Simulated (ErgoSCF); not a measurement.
# InH2O (SMILES [OH][InH]) at UHF/3-21G, part 2 of 2

ErgoSCF 3.8. Earlier steps stand in the parts before.

## Step 3: The singlet cation

Input file input.xyz:

```xyz
4
H2InO
O     -0.298400    -1.020600     0.295000
In     0.563900     0.746600    -0.088500
H      0.236800    -1.629400     0.809100
H     -0.446700     1.843000    -1.036000
```

The basis set 3-21G is read from a file made from the Basis Set Exchange's data (not shown).

Command:

```
ergo -m input.xyz -e 'set_nthreads("env")' -e 'use_6_d_functions = 1' -e 'tmpdir = "."' -e 'charge = 1' -e 'scf.force_unrestricted = 1' -e 'scf.output_mulliken_pop = 1' -e 'scf.max_number_of_iterations = 80' -e 'scf.use_diagonalization = 1' -e 'basis = "3-21G"' -e 'run "HF"'
```

Standard output:

```text
INMA ERGO version 3.8
INMA  use_6_d_functions := 1
INMA  charge := 1
INMA  force_unrestricted := 1
INMA  output_mulliken_pop := 1
INMA  max_number_of_iterations := 80
INMA  use_diagonalization := 1
INMA  basis := 3-21G
INMA Basis really set to 3-21G
INMA running HF
INMA Running HF
INSC SCF_general constructor, number of basis functions: 46
INSC Min internuclear distance:      1.81392 a.u.  =      0.95988 Angstrom
INSC Max internuclear distance:      7.54214 a.u.  =      3.99113 Angstrom
INSC Euclidean norm of overlap matrix =          4.04767913872  (acc 1.49e-08)
INSC Euclidean norm of invCholFactor after truncation =         28.02181766369
INSC Beginning of SCF cycle 1
INSC nuclearEnergy, energy_2el, energy = 134.226960, 1338.277212, -4721.156712
INSC Energy   1 =      -4721.15671157459
INSC maxabs FDS-SDF (alpha) is      167
INSC maxabs FDS-SDF (beta ) is      167
INDE E_HOMO =         -1.87833021503
INDE E_LUMO =         -0.98322675120
INDE E_HOMO =         -1.87833021503
INDE E_LUMO =         -0.98322675120
INSC <S2>_exact =   0.000, <S2> =          0.00000000000
INSC Beginning of SCF cycle 2
INSC nuclearEnergy, energy_2el, energy = 134.226960, 2420.960154, -5768.137901
INSC Energy   2 =      -5768.13790090262
INSC maxabs FDS-SDF (alpha) is    0.483
INSC maxabs FDS-SDF (beta ) is    0.483
INSC using DIIS to get combined Fock matrix, number of iters used for DIIS:  2
INDE E_HOMO =         -0.28356856212
INDE E_LUMO =         -0.00714461163
INDE E_HOMO =         -0.28356856212
INDE E_LUMO =         -0.00714461163
INSC <S2>_exact =   0.000, <S2> =         -0.00000000000
INSC Beginning of SCF cycle 3
INSC nuclearEnergy, energy_2el, energy = 134.226960, 2067.327926, -5714.837627
INSC Energy   3 =      -5714.83762740671  ( diff     53.300273495908186 )
INSC maxabs FDS-SDF (alpha) is    0.836
INSC maxabs FDS-SDF (beta ) is    0.836
INSC restarting DIIS because energy did not improve.
INSC mixing best Fock matrix so far with next one, stepLength =   0.400000
INDE E_HOMO =         -1.44185602414
INDE E_LUMO =         -1.13927693464
INDE E_HOMO =         -1.44185602414
INDE E_LUMO =         -1.13927693464
INSC <S2>_exact =   0.000, <S2> =          0.00000000000
INSC Beginning of SCF cycle 4
INSC nuclearEnergy, energy_2el, energy = 134.226960, 2401.338292, -5780.388981
INSC Energy   4 =      -5780.38898064869  ( diff    -12.251079746069081 )
INSC maxabs FDS-SDF (alpha) is    0.586
INSC maxabs FDS-SDF (beta ) is    0.586
INSC mixing best Fock matrix so far with next one, stepLength =   0.400000
INSC increased steplength by factor 1.1, stepLength =   0.440000
INDE E_HOMO =         -1.44194532307
INDE E_LUMO =         -0.84947112373
INDE E_HOMO =         -1.44194532307
INDE E_LUMO =         -0.84947112373
INSC <S2>_exact =   0.000, <S2> =          0.00000000000
INSC Beginning of SCF cycle 5
INSC nuclearEnergy, energy_2el, energy = 134.226960, 2372.538561, -5787.475380
INSC Energy   5 =      -5787.47538004496  ( diff     -7.086399396268462 )
INSC maxabs FDS-SDF (alpha) is    0.584
INSC maxabs FDS-SDF (beta ) is    0.584
INSC mixing best Fock matrix so far with next one, stepLength =   0.440000
INSC increased steplength by factor 1.1, stepLength =   0.484000
INDE E_HOMO =         -0.74408722662
INDE E_LUMO =         -0.54141667417
INDE E_HOMO =         -0.74408722662
INDE E_LUMO =         -0.54141667417
INSC <S2>_exact =   0.000, <S2> =         -0.00000000000
INSC Beginning of SCF cycle 6
INSC nuclearEnergy, energy_2el, energy = 134.226960, 2353.442532, -5789.653926
INSC Energy   6 =      -5789.65392554714  ( diff     -2.178545502181805 )
INSC maxabs FDS-SDF (alpha) is    0.116
INSC maxabs FDS-SDF (beta ) is    0.116
INSC mixing best Fock matrix so far with next one, stepLength =   0.484000
INSC increased steplength by factor 1.1, stepLength =   0.532400
INDE E_HOMO =         -0.62016571618
INDE E_LUMO =         -0.37151866800
INDE E_HOMO =         -0.62016571618
INDE E_LUMO =         -0.37151866800
INSC <S2>_exact =   0.000, <S2> =          0.00000000000
INSC Beginning of SCF cycle 7
INSC nuclearEnergy, energy_2el, energy = 134.226960, 2339.474439, -5790.205546
INSC Energy   7 =      -5790.20554646161  ( diff     -0.551620914471641 )
INSC maxabs FDS-SDF (alpha) is   0.0644
INSC maxabs FDS-SDF (beta ) is   0.0644
INSC mixing best Fock matrix so far with next one, stepLength =   0.532400
INSC increased steplength by factor 1.1, stepLength =   0.585640
INDE E_HOMO =         -0.63044014301
INDE E_LUMO =         -0.28916597525
INDE E_HOMO =         -0.63044014301
INDE E_LUMO =         -0.28916597525
INSC <S2>_exact =   0.000, <S2> =          0.00000000000
INSC Beginning of SCF cycle 8
INSC nuclearEnergy, energy_2el, energy = 134.226960, 2331.597103, -5790.355128
INSC Energy   8 =      -5790.35512833426  ( diff     -0.149581872654380 )
INSC maxabs FDS-SDF (alpha) is   0.0312
INSC maxabs FDS-SDF (beta ) is   0.0312
INSC using DIIS to get combined Fock matrix, number of iters used for DIIS:  1
INDE E_HOMO =         -0.62396643921
INDE E_LUMO =         -0.24541236117
INDE E_HOMO =         -0.62396643921
INDE E_LUMO =         -0.24541236117
INSC <S2>_exact =   0.000, <S2> =          0.00000000000
INSC Beginning of SCF cycle 9
INSC nuclearEnergy, energy_2el, energy = 134.226960, 2324.849474, -5790.397855
INSC Energy   9 =      -5790.39785450293  ( diff     -0.042726168667286 )
INSC maxabs FDS-SDF (alpha) is  0.00573
INSC maxabs FDS-SDF (beta ) is  0.00573
INSC using DIIS to get combined Fock matrix, number of iters used for DIIS:  2
INDE E_HOMO =         -0.64242780212
INDE E_LUMO =         -0.26176255293
INDE E_HOMO =         -0.64242780212
INDE E_LUMO =         -0.26176255293
INSC <S2>_exact =   0.000, <S2> =          0.00000000000
INSC Beginning of SCF cycle 10
INSC nuclearEnergy, energy_2el, energy = 134.226960, 2324.730572, -5790.398765
INSC Energy  10 =      -5790.39876542600  ( diff     -0.000910923065021 )
INSC maxabs FDS-SDF (alpha) is  0.00197
INSC maxabs FDS-SDF (beta ) is  0.00197
INSC using DIIS to get combined Fock matrix, number of iters used for DIIS:  3
INDE E_HOMO =         -0.64267349656
INDE E_LUMO =         -0.26190569492
INDE E_HOMO =         -0.64267349656
INDE E_LUMO =         -0.26190569492
INSC <S2>_exact =   0.000, <S2> =          0.00000000000
INSC Beginning of SCF cycle 11
INSC nuclearEnergy, energy_2el, energy = 134.226960, 2324.650992, -5790.398875
INSC Energy  11 =      -5790.39887548870  ( diff     -0.000110062699605 )
INSC maxabs FDS-SDF (alpha) is  0.00151
INSC maxabs FDS-SDF (beta ) is  0.00151
INSC using DIIS to get combined Fock matrix, number of iters used for DIIS:  4
INDE E_HOMO =         -0.64351131013
INDE E_LUMO =         -0.26174777250
INDE E_HOMO =         -0.64351131013
INDE E_LUMO =         -0.26174777250
INSC <S2>_exact =   0.000, <S2> =          0.00000000000
INSC Beginning of SCF cycle 12
INSC nuclearEnergy, energy_2el, energy = 134.226960, 2324.654810, -5790.398890
INSC Energy  12 =      -5790.39888954730  ( diff     -0.000014058605302 )
INSC maxabs FDS-SDF (alpha) is 0.000301
INSC maxabs FDS-SDF (beta ) is 0.000301
INSC using DIIS to get combined Fock matrix, number of iters used for DIIS:  5
INDE E_HOMO =         -0.64289591775
INDE E_LUMO =         -0.26157123940
INDE E_HOMO =         -0.64289591775
INDE E_LUMO =         -0.26157123940
INSC <S2>_exact =   0.000, <S2> =         -0.00000000000
INSC Beginning of SCF cycle 13
INSC nuclearEnergy, energy_2el, energy = 134.226960, 2324.661224, -5790.398895
INSC Energy  13 =      -5790.39889454181  ( diff     -0.000004994506526 )
INSC maxabs FDS-SDF (alpha) is 0.000154
INSC maxabs FDS-SDF (beta ) is 0.000154
INSC using DIIS to get combined Fock matrix, number of iters used for DIIS:  6
INDE E_HOMO =         -0.64277731523
INDE E_LUMO =         -0.26143057009
INDE E_HOMO =         -0.64277731523
INDE E_LUMO =         -0.26143057009
INSC <S2>_exact =   0.000, <S2> =          0.00000000000
INSC Beginning of SCF cycle 14
INSC nuclearEnergy, energy_2el, energy = 134.226960, 2324.665162, -5790.398895
INSC Energy  14 =      -5790.39889533866  ( diff     -0.000000796855602 )
INSC maxabs FDS-SDF (alpha) is 1.92e-05
INSC maxabs FDS-SDF (beta ) is 1.92e-05
INSC using DIIS to get combined Fock matrix, number of iters used for DIIS:  7
INDE E_HOMO =         -0.64275963930
INDE E_LUMO =         -0.26142876977
INDE E_HOMO =         -0.64275963930
INDE E_LUMO =         -0.26142876977
INSC <S2>_exact =   0.000, <S2> =          0.00000000000
INSC Beginning of SCF cycle 15
INSC nuclearEnergy, energy_2el, energy = 134.226960, 2324.665535, -5790.398895
INSC Energy  15 =      -5790.39889536434  ( diff     -0.000000025675035 )
INSC maxabs FDS-SDF (alpha) is  4.6e-06
INSC maxabs FDS-SDF (beta ) is  4.6e-06
INSC using DIIS to get combined Fock matrix, number of iters used for DIIS:  8
INDE E_HOMO =         -0.64275674994
INDE E_LUMO =         -0.26142503932
INDE E_HOMO =         -0.64275674994
INDE E_LUMO =         -0.26142503932
INSC <S2>_exact =   0.000, <S2> =         -0.00000000000
INSC Beginning of SCF cycle 16
INSC nuclearEnergy, energy_2el, energy = 134.226960, 2324.665583, -5790.398895
INSC Energy  16 =      -5790.39889536540  ( diff     -0.000000001060471 )
INSC maxabs FDS-SDF (alpha) is 1.31e-06
INSC maxabs FDS-SDF (beta ) is 1.31e-06
INSC using DIIS to get combined Fock matrix, number of iters used for DIIS:  9
INDE E_HOMO =         -0.64275629438
INDE E_LUMO =         -0.26142512152
INDE E_HOMO =         -0.64275629438
INDE E_LUMO =         -0.26142512152
INSC <S2>_exact =   0.000, <S2> =          0.00000000000
INSC Beginning of SCF cycle 17
INSC nuclearEnergy, energy_2el, energy = 134.226960, 2324.665575, -5790.398895
INSC Energy  17 =      -5790.39889536545  ( diff     -0.000000000054570 )
INSC maxabs FDS-SDF (alpha) is 1.63e-07
INSC maxabs FDS-SDF (beta ) is 1.63e-07
RESC CONVERGED after  17 iterations.
RESC FINAL ENERGY:      -5790.39889536545
RESC FINAL <S2> =          0.00000000000
TISC Main SCF loop took      8.30 usr cpu s       0.14 sys cpu s       8.44 wall s
INSC SCF: dipole_moment_x [atomic units] =       2.55862440
INSC SCF: dipole_moment_y [atomic units] =       1.56458774
INSC SCF: dipole_moment_z [atomic units] =       0.45031024
INSC Sum of Mulliken charges (electrons):      58.0000000
INSC Mulliken charge of atom 0 =      -0.7179934
INSC Mulliken charge of atom 1 =       1.3313318
INSC Mulliken charge of atom 2 =       0.4168727
INSC Mulliken charge of atom 3 =      -0.0302110
INSC Sum of Mulliken atomic charges:       1.0000000
INSC Mulliken spin density of atom 0 =       0.0000000
INSC Mulliken spin density of atom 1 =       0.0000000
INSC Mulliken spin density of atom 2 =       0.0000000
INSC Mulliken spin density of atom 3 =       0.0000000
INSC Sum of Mulliken atomic spin densities:       0.0000000
```

Run time: 9 s. Hardware: 1 thread of AMD EPYC 7B13 (Zen 3), shared host; peak memory 0.26 GiB.

## Step 4: Results

This closing draws on all 2 parts.

At UHF/3-21G:

```
                                          quantity           value
                       doublet InH2O: total energy  -5790.67468 Eh
                      doublet InH2O: dipole moment          2.75 D
                               doublet InH2O: ⟨S²⟩           0.761
                      singlet cation: total energy  -5790.39890 Eh
vertical ionisation energy (to the singlet cation)        7.505 eV
```

**Reading.** Removing an electron at fixed nuclei costs 7.50 eV (724 kJ/mol). Only the singlet of the ionised species was computed; a triplet could lie lower. Relativity is left out (doublet InH2O) although the molecule holds a heavy atom. Mulliken charges (singlet cation) run from -0.72 on O1 to +1.33 on In2. Relativity is left out (singlet cation) although the molecule holds a heavy atom.
